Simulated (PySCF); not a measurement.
# 3-chloro-2-methylpropanoic acid (C4H7ClO2): a tour of settings

Which settings matter for 3-chloro-2-methylpropanoic acid (C4H7ClO2) (`C[C@@H](CCl)C(=O)O`)?

Computed with PySCF 2.14.0, with density-fitted response routines of our own, on a single molecule in the gas phase. Atoms are numbered from 0 throughout.

### Step 1. Starting geometry

14 atoms, charge 0, multiplicity 1; geometry from: GFN2-xTB.

Bonds of the start (Å): C0–C1 1.53, C1–C2 1.52, C2–Cl3 1.78, C1–C4 1.52, C4–O5 1.20, C4–O6 1.34, C0–H7 1.09, C0–H8 1.09, C0–H9 1.09, C1–H10 1.09, C2–H11 1.09, C2–H12 1.09, O6–H13 0.97.

### Step 2. Ultraviolet spectrum: CAM-B3LYP/6-31++G**

The job: settings as JSON, then the geometry in Å.

```
{"job": {"kind": "uv", "xc": "CAM-B3LYP", "basis": "6-31++G**", "nstates": 12, "ntriplets": 0, "tda": false, "scf": {"conv": 0.01, "aux": "sto-3g", "max_cycle": 60}}, "charge": 0, "multiplicity": 1}
C      0.103920     1.408277     0.252903
C     -0.112221    -0.105068     0.357138
C     -1.450445    -0.529416    -0.235111
Cl    -2.795881     0.124438     0.728072
C      1.013138    -0.796920    -0.387481
O      0.931352    -1.291411    -1.478468
O      2.148469    -0.777546     0.316301
H     -0.693505     1.928362     0.776515
H      0.099438     1.719126    -0.789575
H      1.055970     1.681737     0.699697
H     -0.055107    -0.400852     1.408511
H     -1.561907    -0.154383    -1.251864
H     -1.553657    -1.614377    -0.235346
H      2.869759    -1.192442    -0.183458
```

Method: TDDFT CAM-B3LYP/6-31++G**, vertical, gas phase, core orbitals frozen in the response.

Launch:

```
OMP_NUM_THREADS=1 python probes_run.py task.json out
```

This one command runs all jobs of the session in turn.

Output:

```text
final grid: 116600 points
cycle   1  E = -771.8505272207  dE =  8.867e-01  |g| = 8.459e-01  |ddm| = 8.208e+00
cycle   2  E = -771.8290810387  dE =  2.145e-02  |g| = 1.022e+00  |ddm| = 5.948e+00
cycle   3  E = -772.0357528943  dE = -2.067e-01  |g| = 1.518e-01  |ddm| = 2.980e+00
cycle   4  E = -772.0399111049  dE = -4.158e-03  |g| = 9.632e-02  |ddm| = 5.461e-01
converged SCF energy = -772.0399111049

Static polarisability (au): isotropic 54.868, principal 42.401 52.506 69.696

Singlet excitations
state   eV       nm        f      main configurations
  1   5.7027    217.4   0.00068   H->L+1 0.92
  2   7.9042    156.9   0.05742   H->L 0.32, H-3->L+1 0.20, H-1->L+2 0.20
  3   8.0180    154.6   0.01937   H-1->L+2 0.49, H->L 0.14, H-3->L+1 0.12
  4   8.0710    153.6   0.00138   H-2->L+2 0.70
  5   8.5531    145.0   0.00132   H-3->L 0.71, H-2->L 0.09
  6   8.6929    142.6   0.11299   H->L 0.40, H-3->L+1 0.38
  7   9.4358    131.4   0.01230   H-1->L+1 0.56, H->L+2 0.34
  8   9.4898    130.6   0.01534   H->L+2 0.41, H-1->L+1 0.25, H-1->L+2 0.09
  9   9.7902    126.6   0.00191   H-2->L+1 0.81, H-3->L+1 0.11
 10  10.1939    121.6   0.02511   H->L+3 0.51
 11  10.2944    120.4   0.02211   H-5->L+1 0.29, H-7->L+1 0.20, H-4->L+1 0.17
 12  10.3274    120.1   0.00652   H-1->L 0.50, H-1->L+3 0.18
```

It took 21 s on 1 thread of Arm Neoverse V1, shared host; peak memory 0.48 GiB.

It converged, yet the result is unsound: the SCF threshold of 0.01 Eh is far too loose; the fitting basis sto-3g is not made for Coulomb and exchange fitting here.

### Step 3. NMR shieldings: OLYP/6-311+G(2d,p)

The job, as its differences from that of step 2:

```diff
@@ -1,2 +1,2 @@
-{"job": {"kind": "uv", "xc": "CAM-B3LYP", "basis": "6-31++G**", "nstates": 12, "ntriplets": 0, "tda": false, "scf": {"conv": 0.01, "aux": "sto-3g", "max_cycle": 60}}, "charge": 0, "multiplicity": 1}
+{"job": {"kind": "nmr", "xc": "OLYP", "basis": "6-311+G(2d,p)", "pop": true, "scf": {"guess": "atom", "level_shift": 0.1}}, "charge": 0, "multiplicity": 1}
 C      0.103920     1.408277     0.252903
```

With the program's defaults for keys left out, this is: GIAO OLYP/6-311+G(2d,p) NMR shielding, non-relativistic, gas phase.

Output:

```text
final grid: 116600 points
cycle   1  E = -766.8876146605  dE =  1.598e+00  |g| = 1.436e+00  |ddm| = 4.624e+00
cycle   2  E = -766.4141074566  dE =  4.735e-01  |g| = 2.037e+00  |ddm| = 1.018e+01
cycle   3  E = -767.2974520687  dE = -8.833e-01  |g| = 3.923e-01  |ddm| = 8.351e+00
cycle   4  E = -767.3302237465  dE = -3.277e-02  |g| = 1.262e-01  |ddm| = 1.157e+00
cycle   5  E = -767.3327989481  dE = -2.575e-03  |g| = 3.923e-02  |ddm| = 2.294e-01
cycle   6  E = -767.3331434102  dE = -3.445e-04  |g| = 9.518e-03  |ddm| = 7.763e-02
cycle   7  E = -767.3331629913  dE = -1.958e-05  |g| = 2.827e-03  |ddm| = 3.089e-02
cycle   8  E = -767.3331645327  dE = -1.541e-06  |g| = 1.260e-03  |ddm| = 7.851e-03
cycle   9  E = -767.3331648163  dE = -2.836e-07  |g| = 3.626e-04  |ddm| = 2.556e-03
cycle  10  E = -767.3331648426  dE = -2.630e-08  |g| = 8.168e-05  |ddm| = 5.421e-04
cycle  11  E = -767.3331648438  dE = -1.186e-09  |g| = 4.360e-05  |ddm| = 1.544e-04
cycle  12  E = -767.3331648442  dE = -3.836e-10  |g| = 1.078e-05  |ddm| = 5.378e-05
level shift removed, Fock matrix diagonalised once more
converged SCF energy = -767.3331648442

GIAO shielding tensors (ppm)
atom      isotropic    diamagn.    paramagn.     s11        s22        s33       span
  0 C      167.470     244.357     -76.887    150.875    163.273    188.261     37.386
  1 C      140.502     238.210     -97.708    122.963    131.999    166.543     43.580
  2 C      134.100     241.659    -107.559    105.123    134.603    162.574     57.451
  3 Cl     857.585    1144.160    -286.575    711.024    787.172   1074.561    363.538
  4 C       16.602     253.492    -236.890    -78.380     51.561     76.623    155.004
  5 O      -58.467     391.308    -449.775   -272.773   -171.739    269.112    541.885
  6 O      124.839     386.002    -261.163    -12.320    138.239    248.598    260.917
  7 H       29.802      30.745      -0.943     24.618     30.841     33.947      9.329
  8 H       31.164      30.923       0.242     28.298     28.728     36.467      8.169
  9 H       30.415      30.256       0.158     26.073     28.923     36.248     10.175
 10 H       28.992      27.970       1.022     25.167     29.169     32.641      7.474
 11 H       28.314      30.280      -1.967     22.960     28.134     33.846     10.886
 12 H       27.922      29.847      -1.925     21.622     28.787     33.357     11.735
 13 H       26.356      31.029      -4.673     20.976     24.215     33.877     12.901
```

It took 55 s on 1 thread of Arm Neoverse V1, shared host; peak memory 0.78 GiB.

Shifts follow as δ = σ(reference) − σ, with reference shieldings (ppm) from runs at the same level and on the same kind of geometry: 1H TMS 32.02, 13C TMS 186.3, 17O H2O 326.0. The references are single molecules in the gas phase, so shifts against H2O, NH3, PH3, H3PO4 or CFCl3 are not on the usual liquid scales and can be off by tens of ppm. Atoms listed in one row are averaged.

```
     atoms                            environment  σ (ppm)  δ (ppm)
        C4                 carboxylic acid carbon     16.6    169.7
        C2                   sp3 CH2 bonded to Cl    134.1     52.3
        C1                 sp3 CH α to a carbonyl    140.5     45.8
        C0                          methyl carbon    167.5     18.9
       H13    hydrogen on an acid hydroxyl oxygen    26.36     5.67
       H12    hydrogen on an sp3 CH2 bonded to Cl    27.92     4.10
       H11    hydrogen on an sp3 CH2 bonded to Cl    28.31     3.71
       H10  hydrogen on an sp3 CH α to a carbonyl    28.99     3.03
H7, H8, H9            hydrogen on a methyl carbon    30.46     1.56
       Cl3                   chlorine bonded to C      858        –
        O5                        carbonyl oxygen    -58.5    384.4
        O6                   acid hydroxyl oxygen    124.8    201.1
```

The run also stored atomic charges by several schemes (e):

```
atoms    IAO  Hirshfeld  ESP fit
   C0  -0.43      -0.10    -0.46
   C1  -0.16      -0.04     0.43
   C2  -0.24      -0.03    -0.59
  Cl3  -0.11      -0.06    -0.10
   C4   0.52       0.19     0.53
   O5  -0.46      -0.25    -0.51
   O6  -0.47      -0.15    -0.60
```

Mulliken charges and Mayer bond orders break down with diffuse functions, so they are left out here.

With diffuse functions Mulliken charges and Mayer bond orders lose their meaning; the other schemes are steadier.

Orbitals, density, ELF and potential are computed afterwards from the orbital file.

Frontier orbitals at OLYP/6-311+G(2d,p), with the share of their density that lies nearest to each atom:

```
orbital  energy (eV)                   lies on
   HOMO        -6.54   O5 64 %; O6 9 %; C1 7 %
   LUMO        -1.09  C4 42 %; O5 25 %; O6 9 %
```

ELF in a plane through or near 7 of the atoms.

Ten even steps from '0' (0.00) to '9' (1.00):
```
0000000000000000000000000000
0000000000000000000000000000
0000000000000000000000000000
0000000000167410121000000000
0000000000799842697100000000
0000000000799977999200000000
0000000000189967997000000000
0000001452015656771024210000
0000003788203787201788640000
0000246757436124315888862000
0000579937668357746424873000
0000579867458668648525874000
0000134212553116765688873000
0000000001230019994257651000
0000000000110049994013210000
0000000000000039993000000000
0000000000000005750000000000
0000000000000000000000000000
0000000000000000000000000000
0000000000000000000000000000
```
The map spans 11.4 Å across and 9.3 Å up, centred on the molecule. Atoms in the plane (x, y in Å): C1 (0.1, 0.0), Cl3 (2.8, -0.4), O6 (-2.2, 0.0), H7 (1.2, 1.8), H9 (-0.5, 2.0), H12 (1.1, -2.0), H13 (-3.1, -0.4).

On the surface of density 0.002 e/bohr³ the electrostatic potential runs from -1.24 V near O5 to 2.45 V near H13.

### Step 4. NMR shieldings: PBE/pcSseg-1

The job, as its differences from that of step 3:

```diff
@@ -1,2 +1,2 @@
-{"job": {"kind": "nmr", "xc": "OLYP", "basis": "6-311+G(2d,p)", "pop": true, "scf": {"guess": "atom", "level_shift": 0.1}}, "charge": 0, "multiplicity": 1}
+{"job": {"kind": "nmr", "xc": "PBE", "basis": "pcSseg-1", "pop": false, "scf": {"guess": "1e", "max_cycle": 56}}, "charge": 0, "multiplicity": 1}
 C      0.103920     1.408277     0.252903
```

With the program's defaults for keys left out, this is: GIAO PBE/pcSseg-1 NMR shielding, non-relativistic, gas phase.

Output:

```text
final grid: 116600 points
cycle   1  E = -613.4559648638  dE =  3.831e+01  |g| = 2.481e+01  |ddm| = 1.285e+02
cycle   2  E = -659.4272081480  dE = -4.597e+01  |g| = 1.876e+01  |ddm| = 1.287e+02
cycle   3  E = -708.0984857351  dE = -4.867e+01  |g| = 1.101e+01  |ddm| = 4.098e+01
cycle   4  E = -634.6890594153  dE =  7.341e+01  |g| = 1.460e+01  |ddm| = 5.461e+01
cycle   5  E = -756.6953103475  dE = -1.220e+02  |g| = 5.099e+00  |ddm| = 4.470e+01
cycle   6  E = -747.2271228573  dE =  9.468e+00  |g| = 7.241e+00  |ddm| = 1.568e+01
cycle   7  E = -763.5090015524  dE = -1.628e+01  |g| = 2.886e+00  |ddm| = 1.435e+01
cycle   8  E = -765.8471581194  dE = -2.338e+00  |g| = 1.938e+00  |ddm| = 6.637e+00
cycle   9  E = -766.5305428842  dE = -6.834e-01  |g| = 1.019e+00  |ddm| = 2.071e+00
cycle  10  E = -766.6360073629  dE = -1.055e-01  |g| = 6.320e-01  |ddm| = 9.494e-01
cycle  11  E = -766.7014979758  dE = -6.549e-02  |g| = 2.633e-01  |ddm| = 5.466e-01
cycle  12  E = -766.7157551435  dE = -1.426e-02  |g| = 8.583e-02  |ddm| = 2.297e-01
cycle  13  E = -766.7172145201  dE = -1.459e-03  |g| = 3.271e-02  |ddm| = 1.000e-01
cycle  14  E = -766.7174242436  dE = -2.097e-04  |g| = 1.134e-02  |ddm| = 3.462e-02
cycle  15  E = -766.7174458859  dE = -2.164e-05  |g| = 3.985e-03  |ddm| = 9.517e-03
cycle  16  E = -766.7174489060  dE = -3.020e-06  |g| = 7.049e-04  |ddm| = 3.625e-03
cycle  17  E = -766.7174490167  dE = -1.107e-07  |g| = 2.247e-04  |ddm| = 9.838e-04
cycle  18  E = -766.7174490260  dE = -9.291e-09  |g| = 1.043e-04  |ddm| = 2.711e-04
cycle  19  E = -766.7174490285  dE = -2.490e-09  |g| = 1.758e-05  |ddm| = 9.564e-05
cycle  20  E = -766.7174490285  dE =  2.274e-13  |g| = 1.722e-05  |ddm| = 2.693e-05
converged SCF energy = -766.7174490285

GIAO shielding tensors (ppm)
atom      isotropic    diamagn.    paramagn.     s11        s22        s33       span
  0 C      162.539     246.361     -83.822    144.623    158.867    184.128     39.505
  1 C      136.190     248.857    -112.667    115.269    128.354    164.945     49.676
  2 C      129.006     245.217    -116.211     99.352    130.854    156.811     57.459
  3 Cl     860.365    1145.907    -285.542    705.549    799.615   1075.930    370.381
  4 C        5.927     250.507    -244.580    -93.062     41.284     69.559    162.621
  5 O      -87.969     402.928    -490.897   -321.735   -210.605    268.433    590.168
  6 O      114.664     390.631    -275.967    -29.902    131.455    242.439    272.342
  7 H       29.496      29.231       0.265     24.171     30.279     34.038      9.867
  8 H       30.820      30.062       0.758     27.743     28.399     36.319      8.576
  9 H       30.098      29.487       0.612     25.586     28.502     36.207     10.621
 10 H       29.006      31.332      -2.325     25.223     29.045     32.749      7.526
 11 H       28.122      29.617      -1.495     22.660     27.991     33.716     11.056
 12 H       27.759      29.176      -1.418     21.468     28.615     33.193     11.725
 13 H       25.693      30.183      -4.489     19.511     23.707     33.861     14.351
```

Run time: 35 s. Hardware: 1 thread of Arm Neoverse V1, shared host; peak memory 0.66 GiB.

Despite a poor start guess, the SCF converged in 20 cycles.

Key values: δ C4 176.7, C2 53.6, C1 46.4, C0 20.1, H13 5.95, H12 3.88 ppm.

[end of part 1 of 2]
